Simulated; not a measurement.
# C2H5I: levels of theory

Aim: for C2H5I, compare levels of theory; the runs are relaxing the atoms, harmonic vibrations and single point.

Computed with an electronic-structure code (DFT B3LYP+D3(BJ), Gaussian basis def2-TZVP, and further levels as typed in the inputs, unless a step's input says otherwise).

## 1. The system as given

Bond lengths: C1–C2 1.519 Å, C2–I3 2.132 Å, C1–H4 1.095 Å, C1–H5 1.095 Å, C1–H6 1.095 Å, C2–H7 1.095 Å, C2–H8 1.095 Å. Angles: C1–C2–I3 110.9°, C1–C2–H7 109.5°, C1–C2–H8 109.5°, I3–C2–H7 109.8°, I3–C2–H8 109.8°, H7–C2–H8 107.3°, C2–C1–H4 111.4°, C2–C1–H5 110.1°, C2–C1–H6 111.4°, H4–C1–H5 107.8°, H4–C1–H6 108.1°, H5–C1–H6 107.8°.

Coordinates:

```xyz
8

C    -0.7553    0.2706    0.0847
C     0.5788   -0.4196   -0.1420
I     2.1976    0.8742    0.3569
H    -0.8810    0.5643    1.1324
H    -1.5770   -0.4046   -0.1752
H    -0.8511    1.1694   -0.5337
H     0.6292   -1.3282    0.4673
H     0.6589   -0.7261   -1.1904
```

## 2. Relaxing the atoms: C2H5I

The input, input.yaml:

```yaml
relax:
  f_tol: 0.001
  max_steps: 200
crystal:
  periodic: [false, false, false]
  atoms:
    - { symbol: C, position_ang: [-0.75532, 0.27057, 0.08474] }
    - { symbol: C, position_ang: [0.57878, -0.41958, -0.14203] }
    - { symbol: I, position_ang: [2.19757, 0.87422, 0.35693] }
    - { symbol: H, position_ang: [-0.88095, 0.56426, 1.13236] }
    - { symbol: H, position_ang: [-1.57704, -0.40459, -0.17522] }
    - { symbol: H, position_ang: [-0.8511, 1.16942, -0.53368] }
    - { symbol: H, position_ang: [0.62918, -1.32822, 0.46734] }
    - { symbol: H, position_ang: [0.65889, -0.72607, -1.19043] }
basis:
  gaussian: { orbitals: def2-TZVP }
hamiltonian:
  xc: { name: B3LYP }
  dispersion: d3bj
```

Launch:

```bash
$ dft run input.yaml --threads 4 --pin off --max-ram 16384MiB --backend cpu --events-out ev --progress --plain --runs-dir out
```

The program printed (excerpt; [...] marks lines left out):

```text
Warning: RAYON_NUM_THREADS=4 ignored (pool sized by the plan → 4); use --threads N
[...]
Functional definition: B3LYP
[...]
991 factors; their error is unknown
[...]
mean field -10260.37026661 eV, -377.0616525692 hartree, gradient 3.1e-5 eV, S^2 0.000000; 0 other end points of the search recorded, 0 dependent functions left out
[...]
reference -10260.37050373 eV, -377.0616612832 hartree; 21, 21 occupied and 121, 121 virtual orbitals, 991 factors
relax step   1: F+E_penalty+E_count = -10260.64890312 eV  Δ(F+E_penalty+E_count) = +0.000e0 eV  max|allowed force component| = 1.018e0 eV/Å  Δτ_max = 0.0000 Å  (28 SCF iters, accepted)
[...]
relax step   7: F+E_penalty+E_count = -10260.69901657 eV  Δ(F+E_penalty+E_count) = -4.745e-5 eV  max|allowed force component| = 1.382e-3 eV/Å  Δτ_max = 0.0015 Å  (32 SCF iters, accepted)
[...]
relax step   8: F+E_penalty+E_count = -10260.69901682 eV  Δ(F+E_penalty+E_count) = -2.480e-7 eV  max|allowed force component| = 1.915e-4 eV/Å  Δτ_max = 0.0002 Å  (31 SCF iters, accepted)
991 factors; their error is unknown
mean field -10260.42273685 eV, -377.0635808148 hartree, gradient 1.6e-5 eV, S^2 0.000000; 1 other end points of the search recorded, 0 dependent functions left out
[...]
reference -10260.42297357 eV, -377.0635895144 hartree; 21, 21 occupied and 121, 121 virtual orbitals, 991 factors
Total energy: -10260.69925355 eV, -377.0737426162 hartree
Atom 0 at    -0.778835     0.272466     0.085010 Å, force    -0.000192    -0.000190    -0.000073 eV/Å
Atom 1 at     0.539752    -0.429900    -0.146478 Å, force    -0.000017    -0.000161    -0.000059 eV/Å
Atom 2 at     2.240738     0.838906     0.344874 Å, force    -0.000142    -0.000052    -0.000022 eV/Å
Atom 3 at    -0.898095     0.563774     1.128303 Å, force     0.000110     0.000049    -0.000084 eV/Å
Atom 4 at    -1.598693    -0.404362    -0.175527 Å, force    -0.000181     0.000169     0.000058 eV/Å
Atom 5 at    -0.868350     1.166636    -0.531425 Å, force     0.000107    -0.000017     0.000099 eV/Å
Atom 6 at     0.666807    -1.306543     0.481227 Å, force     0.000155     0.000069     0.000128 eV/Å
Atom 7 at     0.696687    -0.700967    -1.185975 Å, force     0.000158     0.000133    -0.000049 eV/Å
Dipole moment:    -0.359729    -0.218708    -0.085888 e Å
```

Run time: 26 s. Hardware: 4 threads of Intel Xeon Platinum 8259CL at 2.50GHz (Skylake/Cascade Lake), shared host; peak memory 0.31 GiB.

Step by step:

| step | E - E(step 1) (eV) | largest force component (eV/Å) |
| --- | --- | --- |
| 1 | 0.0000 | 1.0184 |
| 2 | -0.0368 | 0.4867 |
| 3 | -0.0476 | 0.1781 |
| 4 | -0.0497 | 0.0758 |
| 5 | -0.0501 | 0.0257 |
| 6 | -0.0495 | 0.0749 |
| 7 | -0.0501 | 0.0014 |
| 8 | -0.0501 | 0.0002 |

Step 1 is the start. Step 6 was tried and not accepted.

Before: Bond lengths: C1–C2 1.519 Å, C2–I3 2.132 Å, C1–H4 1.095 Å, C1–H5 1.095 Å, C1–H6 1.095 Å, C2–H7 1.095 Å, C2–H8 1.095 Å. Angles: C1–C2–I3 110.9°, C1–C2–H7 109.5°, C1–C2–H8 109.5°, I3–C2–H7 109.8°, I3–C2–H8 109.8°, H7–C2–H8 107.3°, C2–C1–H4 111.4°, C2–C1–H5 110.1°, C2–C1–H6 111.4°, H4–C1–H5 107.8°, H4–C1–H6 108.1°, H5–C1–H6 107.8°.

After: Bond lengths: C1–C2 1.512 Å, C2–I3 2.178 Å, C1–H4 1.090 Å, C1–H5 1.095 Å, C1–H6 1.090 Å, C2–H7 1.086 Å, C2–H8 1.086 Å. Angles: C1–C2–I3 112.1°, C1–C2–H7 112.9°, C1–C2–H8 112.9°, I3–C2–H7 104.4°, I3–C2–H8 104.4°, H7–C2–H8 109.6°, C2–C1–H4 111.5°, C2–C1–H5 109.2°, C2–C1–H6 111.5°, H4–C1–H5 108.1°, H4–C1–H6 108.3°, H5–C1–H6 108.1°.

## 3. Harmonic vibrations

It takes the final geometry of step 2.

The input, input.yaml:

```yaml
crystal:
  periodic: [false, false, false]
  atoms:
    - { symbol: C, position_ang: [-0.77883549, 0.27246619, 0.0850102] }
    - { symbol: C, position_ang: [0.53975164, -0.4298999, -0.14647803] }
    - { symbol: I, position_ang: [2.2407379, 0.83890601, 0.34487432] }
    - { symbol: H, position_ang: [-0.89809533, 0.56377383, 1.12830328] }
    - { symbol: H, position_ang: [-1.59869279, -0.40436204, -0.17552708] }
    - { symbol: H, position_ang: [-0.86834973, 1.16663558, -0.53142457] }
    - { symbol: H, position_ang: [0.66680714, -1.30654307, 0.48122702] }
    - { symbol: H, position_ang: [0.69668666, -0.70096659, -1.18597514] }
basis:
  gaussian: { orbitals: def2-TZVP }
hamiltonian:
  xc: { name: B3LYP }
  dispersion: d3bj
phonons: {}
```

Launch:

```bash
$ dft run input.yaml --threads 4 --pin off --max-ram 16384MiB --backend cpu --events-out ev --progress --plain --runs-dir out
```

The program printed (excerpt; [...] marks lines left out):

```text
Warning: RAYON_NUM_THREADS=4 ignored (pool sized by the plan → 4); use --threads N
[...]
[... 1 set-up line as earlier in the session ...]
[...]
991 factors; their error is unknown
[...]
mean field -10260.42273718 eV, -377.0635808269 hartree, gradient 2.7e-5 eV, S^2 0.000000; 0 other end points of the search recorded, 0 dependent functions left out
[...]
reference -10260.42297386 eV, -377.0635895249 hartree; 21, 21 occupied and 121, 121 virtual orbitals, 991 factors
[...]
991 factors; their error is unknown
mean field -10260.42256707 eV, -377.0635745755 hartree, gradient 9.5e-7 eV, S^2 0.000000; 0 other end points of the search recorded, 0 dependent functions left out
[...]
reference -10260.42280373 eV, -377.0635832728 hartree; 21, 21 occupied and 121, 121 virtual orbitals, 991 factors
[...]
991 factors; their error is unknown
[...]
Total energy: -10260.69925384 eV, -377.0737426268 hartree
Atom 0 at    -0.778835     0.272466     0.085010 Å, force    -0.000171    -0.000204    -0.000077 eV/Å
Atom 1 at     0.539752    -0.429900    -0.146478 Å, force    -0.000030    -0.000147    -0.000054 eV/Å
Atom 2 at     2.240738     0.838906     0.344874 Å, force    -0.000143    -0.000058    -0.000024 eV/Å
Atom 3 at    -0.898095     0.563774     1.128303 Å, force     0.000105     0.000055    -0.000082 eV/Å
Atom 4 at    -1.598693    -0.404362    -0.175527 Å, force    -0.000181     0.000168     0.000058 eV/Å
Atom 5 at    -0.868350     1.166636    -0.531425 Å, force     0.000101    -0.000012     0.000102 eV/Å
Atom 6 at     0.666807    -1.306543     0.481227 Å, force     0.000158     0.000067     0.000127 eV/Å
Atom 7 at     0.696687    -0.700967    -1.185975 Å, force     0.000161     0.000131    -0.000050 eV/Å
Dipole moment:    -0.359729    -0.218709    -0.085888 e Å
Vibrations: 256.45 256.88 498.32 752.20 972.22 995.12 1067.35 1238.70 1261.26 1415.92 1483.42 1485.30 1498.73 3024.56 3088.26 3107.16 3115.35 3166.04 cm⁻¹, zero-point energy 1.778134 eV
```

It took 50 s on 4 threads of Intel Xeon Platinum 8259CL at 2.50GHz (Skylake/Cascade Lake), shared host; peak memory 0.31 GiB.

Harmonic frequencies from the force constants, with rigid motions projected out (i: imaginary):

```
mode  cm⁻¹
   1   256
   2   257
   3   498
   4   752
   5   972
   6   995
   7  1068
   8  1239
   9  1261
  10  1416
  11  1484
  12  1485
  13  1499
  14  3025
  15  3089
  16  3107
  17  3116
  18  3166
```

## 4. Single point: Hartree-Fock, Gaussian basis def2-TZVP

It takes the final geometry of step 2.

input.yaml: that of step 3 with these lines changed.

```diff
@@ -14,4 +14,2 @@
 hamiltonian:
-  xc: { name: B3LYP }
-  dispersion: d3bj
-phonons: {}
+  xc: hf
```

Launch:

```bash
$ dft run input.yaml --threads 4 --pin off --max-ram 16384MiB --backend cpu --events-out ev --progress --plain --runs-dir out
```

The program printed:

```text
Warning: RAYON_NUM_THREADS=4 ignored (pool sized by the plan → 4); use --threads N
Engine: dft, x86_64-unknown-linux-gnu
Functional definition: HF
  exchange = exact_x
  correlation = 0
1166 factors; their error is unknown
mean field evaluation 1: about -10210.7141 eV, gradient 2.4e1 eV
mean field evaluation 2: about -10212.1034 eV, gradient 9.1e0 eV
mean field evaluation 4: about -10212.3421 eV, gradient 1.1e0 eV
mean field evaluation 8: about -10213.4539 eV, gradient 2.9e0 eV
mean field evaluation 16: about -10211.8350 eV, gradient 2.4e1 eV
mean field -10213.45867868 eV, -375.3376835105 hartree, gradient 1.1e-5 eV, S^2 0.000000; 0 other end points of the search recorded, 0 dependent functions left out
reference -10213.45867868 eV, -375.3376835105 hartree; 21, 21 occupied and 121, 121 virtual orbitals, 1166 factors
Total energy: -10213.45867868 eV, -375.3376835105 hartree
```

Wall time 0.94 s (4 threads of Intel Xeon Platinum 8259CL at 2.50GHz (Skylake/Cascade Lake), shared host); peak memory 0.29 GiB.

## 5. Single point: LDA, Gaussian basis def2-TZVP

It takes the final geometry of step 2.

input.yaml: that of step 4 with these lines changed.

```diff
@@ -14,2 +14,2 @@
 hamiltonian:
-  xc: hf
+  xc: lda
```

Launch:

```bash
$ dft run input.yaml --threads 4 --pin off --max-ram 16384MiB --backend cpu --events-out ev --progress --plain --runs-dir out
```

The program printed:

```text
Warning: RAYON_NUM_THREADS=4 ignored (pool sized by the plan → 4); use --threads N
[... 1 set-up line as earlier in the session ...]
Functional definition: SPW92
  exchange = slater_x
  correlation = pw_c
947 factors; their error is unknown
mean field evaluation 1: about -10211.3595 eV, gradient 7.7e1 eV
mean field evaluation 2: about -10172.2391 eV, gradient 1.4e2 eV
mean field evaluation 4: about -10225.1923 eV, gradient 1.3e1 eV
mean field evaluation 8: about -10225.4788 eV, gradient 1.4e-1 eV
mean field evaluation 16: about -10225.4489 eV, gradient 2.9e-4 eV
mean field -10225.44892094 eV, -375.7783167862 hartree, gradient 4.1e-5 eV, S^2 0.000000; 0 other end points of the search recorded, 0 dependent functions left out
reference -10225.44895437 eV, -375.7783180148 hartree; 21, 21 occupied and 121, 121 virtual orbitals, 947 factors
Total energy: -10225.44895437 eV, -375.7783180148 hartree
```

It took 0.79 s on 4 threads of Intel Xeon Platinum 8259CL at 2.50GHz (Skylake/Cascade Lake), shared host; peak memory 0.17 GiB.

## 6. Single point: PBE, Gaussian basis def2-TZVP

It takes the final geometry of step 2.

input.yaml: that of step 5 with these lines changed.

```diff
@@ -14,2 +14,2 @@
 hamiltonian:
-  xc: lda
+  xc: pbe
```

Launch:

```bash
$ dft run input.yaml --threads 4 --pin off --max-ram 16384MiB --backend cpu --events-out ev --progress --plain --runs-dir out
```

The program printed:

```text
Warning: RAYON_NUM_THREADS=4 ignored (pool sized by the plan → 4); use --threads N
[... 1 set-up line as earlier in the session ...]
Functional definition: PBE
  parameter kappa = 0.804
  parameter beta = 0.06672455060314922
  exchange = pbe_x(kappa = kappa, mu = beta*pi^2/3)
  correlation = pbe_c(beta = beta)
947 factors; their error is unknown
mean field evaluation 1: about -10241.1346 eV, gradient 7.3e1 eV
mean field evaluation 2: about -10205.9804 eV, gradient 1.3e2 eV
mean field evaluation 4: about -10253.9449 eV, gradient 1.2e1 eV
mean field evaluation 8: about -10254.1782 eV, gradient 1.3e-1 eV
mean field evaluation 16: about -10254.1469 eV, gradient 5.2e-4 eV
mean field -10254.14688173 eV, -376.8329473932 hartree, gradient 6.4e-5 eV, S^2 0.000000; 0 other end points of the search recorded, 0 dependent functions left out
reference -10254.14691762 eV, -376.8329487120 hartree; 21, 21 occupied and 121, 121 virtual orbitals, 947 factors
Total energy: -10254.14691762 eV, -376.8329487120 hartree
```

It took 1.3 s on 4 threads of Intel Xeon Platinum 8259CL at 2.50GHz (Skylake/Cascade Lake), shared host; peak memory 0.17 GiB.

## 7. Single point: r2SCAN, Gaussian basis def2-TZVP

It takes the final geometry of step 2.

input.yaml: that of step 6 with these lines changed.

```diff
@@ -14,2 +14,2 @@
 hamiltonian:
-  xc: pbe
+  xc: r2scan
```

Launch:

```bash
$ dft run input.yaml --threads 4 --pin off --max-ram 16384MiB --backend cpu --events-out ev --progress --plain --runs-dir out
```

The program printed:

```text
Warning: RAYON_NUM_THREADS=4 ignored (pool sized by the plan → 4); use --threads N
[... 1 set-up line as earlier in the session ...]
Functional definition: r2SCAN
  parameter k0 = 0.174
  parameter k1 = 0.065
  parameter a1 = 4.9479
  exchange = r2scan_x(k0 = k0, k1 = k1, a1 = a1)
  correlation = r2scan_c
947 factors; their error is unknown
mean field evaluation 1: about -10249.0189 eV, gradient 6.5e1 eV
mean field evaluation 2: about -10230.1263 eV, gradient 1.0e2 eV
mean field evaluation 4: about -10259.2930 eV, gradient 7.9e0 eV
mean field evaluation 8: about -10259.3649 eV, gradient 4.7e-1 eV
mean field evaluation 16: about -10259.3652 eV, gradient 1.7e-5 eV
mean field -10259.36517903 eV, -377.0247162820 hartree, gradient 1.7e-5 eV, S^2 0.000000; 0 other end points of the search recorded, 0 dependent functions left out
reference -10259.36518930 eV, -377.0247166594 hartree; 21, 21 occupied and 121, 121 virtual orbitals, 947 factors
Total energy: -10259.36518930 eV, -377.0247166594 hartree
```

It took 1.6 s on 4 threads of Intel Xeon Platinum 8259CL at 2.50GHz (Skylake/Cascade Lake), shared host; peak memory 0.19 GiB.

## 8. Single point: B3LYP, Gaussian basis def2-TZVP

It takes the final geometry of step 2.

input.yaml: that of step 7 with these lines changed.

```diff
@@ -14,2 +14,2 @@
 hamiltonian:
-  xc: r2scan
+  xc: { name: B3LYP }
```

Launch:

```bash
$ dft run input.yaml --threads 4 --pin off --max-ram 16384MiB --backend cpu --events-out ev --progress --plain --runs-dir out
```

The program printed:

```text
Warning: RAYON_NUM_THREADS=4 ignored (pool sized by the plan → 4); use --threads N
[... 2 set-up lines as earlier in the session ...]
  parameter a0 = 0.2
  parameter ax = 0.72
  parameter ac = 0.81
  exchange = (1 - a0 - ax)*slater_x + ax*b88_x + a0*exact_x
  correlation = (1 - ac)*vwn_rpa_c + ac*lyp_c
991 factors; their error is unknown
mean field evaluation 1: about -10251.4655 eV, gradient 6.1e1 eV
mean field evaluation 2: about -10239.1710 eV, gradient 8.8e1 eV
mean field evaluation 4: about -10260.1611 eV, gradient 5.9e0 eV
mean field evaluation 8: about -10260.4223 eV, gradient 7.0e-1 eV
mean field evaluation 16: about -10260.4227 eV, gradient 2.1e-5 eV
mean field -10260.42273974 eV, -377.0635809211 hartree, gradient 2.1e-5 eV, S^2 0.000000; 0 other end points of the search recorded, 0 dependent functions left out
reference -10260.42297642 eV, -377.0635896190 hartree; 21, 21 occupied and 121, 121 virtual orbitals, 991 factors
Total energy: -10260.42297642 eV, -377.0635896190 hartree
```

Run time: 1.2 s. Hardware: 4 threads of Intel Xeon Platinum 8259CL at 2.50GHz (Skylake/Cascade Lake), shared host; peak memory 0.28 GiB.

## 9. Single point: B3LYP+D3(BJ), Gaussian basis def2-TZVP

It takes the final geometry of step 2.

input.yaml: that of step 8 with these lines changed.

```diff
@@ -15 +15,2 @@
   xc: { name: B3LYP }
+  dispersion: d3bj
```

Launch:

```bash
$ dft run input.yaml --threads 4 --pin off --max-ram 16384MiB --backend cpu --events-out ev --progress --plain --runs-dir out
```

The program printed (excerpt; [...] marks lines left out):

```text
Warning: RAYON_NUM_THREADS=4 ignored (pool sized by the plan → 4); use --threads N
[... 7 set-up lines as earlier in the session ...]
991 factors; their error is unknown
mean field evaluation 1: about -10251.4655 eV, gradient 6.1e1 eV
mean field evaluation 2: about -10239.1710 eV, gradient 8.8e1 eV
mean field evaluation 4: about -10260.1611 eV, gradient 5.9e0 eV
mean field evaluation 8: about -10260.4223 eV, gradient 7.0e-1 eV
mean field evaluation 16: about -10260.4227 eV, gradient 2.1e-5 eV
mean field -10260.42273974 eV, -377.0635809211 hartree, gradient 2.1e-5 eV, S^2 0.000000; 0 other end points of the search recorded, 0 dependent functions left out
reference -10260.42297642 eV, -377.0635896190 hartree; 21, 21 occupied and 121, 121 virtual orbitals, 991 factors
Total energy: -10260.69925640 eV, -377.0737427209 hartree
```

It took 1.3 s on 4 threads of Intel Xeon Platinum 8259CL at 2.50GHz (Skylake/Cascade Lake), shared host; peak memory 0.29 GiB.

## 10. Single point: PBE0, Gaussian basis def2-TZVP

It takes the final geometry of step 2.

input.yaml: that of step 9 with these lines changed.

```diff
@@ -14,3 +14,2 @@
 hamiltonian:
-  xc: { name: B3LYP }
-  dispersion: d3bj
+  xc: pbe0
```

Launch:

```bash
$ dft run input.yaml --threads 4 --pin off --max-ram 16384MiB --backend cpu --events-out ev --progress --plain --runs-dir out
```

The program printed:

```text
Warning: RAYON_NUM_THREADS=4 ignored (pool sized by the plan → 4); use --threads N
[... 1 set-up line as earlier in the session ...]
Functional definition: PBE0
  parameter a = 0.25
[... 2 set-up lines as earlier in the session ...]
  exchange = (1 - a)*pbe_x(kappa = kappa, mu = beta*pi^2/3) + a*exact_x
[... 1 set-up line as earlier in the session ...]
998 factors; their error is unknown
mean field evaluation 1: about -10248.0672 eV, gradient 5.4e1 eV
mean field evaluation 2: about -10240.9263 eV, gradient 7.3e1 eV
mean field evaluation 4: about -10254.9823 eV, gradient 4.0e0 eV
mean field evaluation 8: about -10255.0102 eV, gradient 3.4e-2 eV
mean field evaluation 16: about -10255.2728 eV, gradient 8.8e-5 eV
mean field -10255.27278046 eV, -376.8743234084 hartree, gradient 3.1e-5 eV, S^2 0.000000; 0 other end points of the search recorded, 0 dependent functions left out
reference -10255.27280674 eV, -376.8743243740 hartree; 21, 21 occupied and 121, 121 virtual orbitals, 998 factors
Total energy: -10255.27280674 eV, -376.8743243740 hartree
```

It took 1.3 s on 4 threads of Intel Xeon Platinum 8259CL at 2.50GHz (Skylake/Cascade Lake), shared host; peak memory 0.28 GiB.

## 11. Single point: wB97X-V, Gaussian basis def2-TZVP

It takes the final geometry of step 2.

input.yaml: that of step 10 with these lines changed.

```diff
@@ -14,2 +14,2 @@
 hamiltonian:
-  xc: pbe0
+  xc: { name: wB97X-V }
```

Launch:

```bash
$ dft run input.yaml --threads 4 --pin off --max-ram 16384MiB --backend cpu --events-out ev --progress --plain --runs-dir out
```

The program printed (excerpt; [...] marks lines left out):

```text
Warning: RAYON_NUM_THREADS=4 ignored (pool sized by the plan → 4); use --threads N
[...]
Functional definition: wB97X-V
[...]
      + integral(e_c_pw_opposite_spin*poly(b97_u_opposite, cos0, cos1)) + vv10(b, c)
969 factors; their error is unknown
255 factors; integrals over basis functions are off by at most 4.8e-5 eV
[...]
mean field -10256.66884124 eV, -376.9256276956 hartree, gradient 3.8e-5 eV, S^2 0.000000; 0 other end points of the search recorded, 0 dependent functions left out
reference -10256.66883951 eV, -376.9256276323 hartree; 21, 21 occupied and 121, 121 virtual orbitals, 969 factors
Total energy: -10256.66883951 eV, -376.9256276323 hartree
```

Run time: 3.4 s. Hardware: 4 threads of Intel Xeon Platinum 8259CL at 2.50GHz (Skylake/Cascade Lake), shared host; peak memory 0.37 GiB.

## 12. Single point: B3LYP, Gaussian basis def2-SVP

It takes the final geometry of step 2.

input.yaml: that of step 11 with these lines changed.

```diff
@@ -12,4 +12,4 @@
 basis:
-  gaussian: { orbitals: def2-TZVP }
+  gaussian: { orbitals: def2-SVP }
 hamiltonian:
-  xc: { name: wB97X-V }
+  xc: { name: B3LYP }
```

Launch:

```bash
$ dft run input.yaml --threads 4 --pin off --max-ram 16384MiB --backend cpu --events-out ev --progress --plain --runs-dir out
```

The program printed (excerpt; [...] marks lines left out):

```text
Warning: RAYON_NUM_THREADS=4 ignored (pool sized by the plan → 4); use --threads N
[... 7 set-up lines as earlier in the session ...]
889 factors; integrals over basis functions are off by at most 1.1e-3 eV
mean field evaluation 1: about -10251.6266 eV, gradient 4.8e1 eV
mean field evaluation 2: about -10245.4140 eV, gradient 6.5e1 eV
mean field evaluation 4: about -10257.4751 eV, gradient 3.4e0 eV
mean field evaluation 8: about -10257.6344 eV, gradient 1.2e-1 eV
mean field evaluation 16: about -10257.6345 eV, gradient 5.1e-5 eV
mean field -10257.63446071 eV, -376.9611135569 hartree, gradient 5.1e-5 eV, S^2 0.000000; 0 other end points of the search recorded, 0 dependent functions left out
reference -10257.63467529 eV, -376.9611214424 hartree; 21, 21 occupied and 58, 58 virtual orbitals, 889 factors
Total energy: -10257.63467529 eV, -376.9611214424 hartree
```

It took 1 s on 4 threads of Intel Xeon Platinum 8259CL at 2.50GHz (Skylake/Cascade Lake), shared host; peak memory 0.16 GiB.

(Continued in part 2 of 2.)
